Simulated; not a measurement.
Run this with the program, Python API and show what comes out.

`ch3clssn.py`:
```python
"""Molecular dynamics of one CH3ClSSn molecule."""

import dft as az
import numpy as np

geometry_ang = [
    ("C", (-0.2397, 0.7081, -0.577)),
    ("S", (-0.2668, 0.9189, 1.2194)),
    ("Sn", (-0.3083, -1.4679, 1.5787)),
    ("Cl", (1.7271, -2.4148, 0.6335)),
    ("H", (0.6194, 0.2036, -0.9493)),
    ("H", (-1.1988, 0.2192, -0.9073)),
    ("H", (-0.2717, 1.765, -1.0437)),
]
ch3clssn = az.Crystal.molecule()
for symbol, xyz in geometry_ang:
    ch3clssn = ch3clssn.atom(symbol, xyz)

job = (
    ch3clssn.calculation()
    .basis(gaussian="def2-SVP")
    .functional("blyp")
    .md("nvt_langevin", timestep=1.0, steps=20, temperature=200, initial_velocities="maxwell_boltzmann", seed=82, friction=0.01)
)
frames = []
job.session().plan().execute(on_event=lambda e: frames.append(e["data"]) if e["event"] == "md_step" else None)
print("t (fs)   E_pot (eV)      E_kin (eV)   T (K)   d(0-1) (A)")
for f in frames[::3]:
    xyz = np.array(f["positions_ang"])
    print(f"{f['time_fs']:6.2f} {f['lagrangian_ev']:14.5f} {f['e_kin_ev']:10.5f} {f['temperature_k']:8.1f} {np.linalg.norm(xyz[0] - xyz[1]):9.4f}")
print("mean temperature", round(float(np.mean([f["temperature_k"] for f in frames])), 1), "K")
```

`python ch3clssn.py` gives:
```text
t (fs)   E_pot (eV)      E_kin (eV)   T (K)   d(0-1) (A)
  0.00   -30266.86471    0.15511    171.4    1.8089
  3.00   -30266.87715    0.13399    148.1    1.8250
  6.00   -30266.86632    0.12916    142.7    1.8408
  9.00   -30266.85626    0.09633    106.5    1.8569
 12.00   -30266.94092    0.17543    193.9    1.8719
 15.00   -30266.90352    0.17106    189.1    1.8887
 18.00   -30266.92775    0.19471    215.2    1.9063
mean temperature 171.7 K
```

Notes:
- Total energies depend on the basis set; only differences at equal settings carry meaning.
- The trajectory is only some femtoseconds long, so its temperature is not equilibrated; where the script doesn't relax first, it starts from a rough generated geometry.
- def2 sets replace the cores of elements past krypton by effective core potentials.
- The printed temperature counts all 3N degrees of freedom under Langevin dynamics, so the first row lies under the target.
- With hydrogen a step over 0.5 fs is long.
- Run time: 70 s on 1 thread of Arm Neoverse V1, with other jobs on the host, peak memory 0.2 GiB.

(Lines on the test bed's own set-up are left out of the output.)
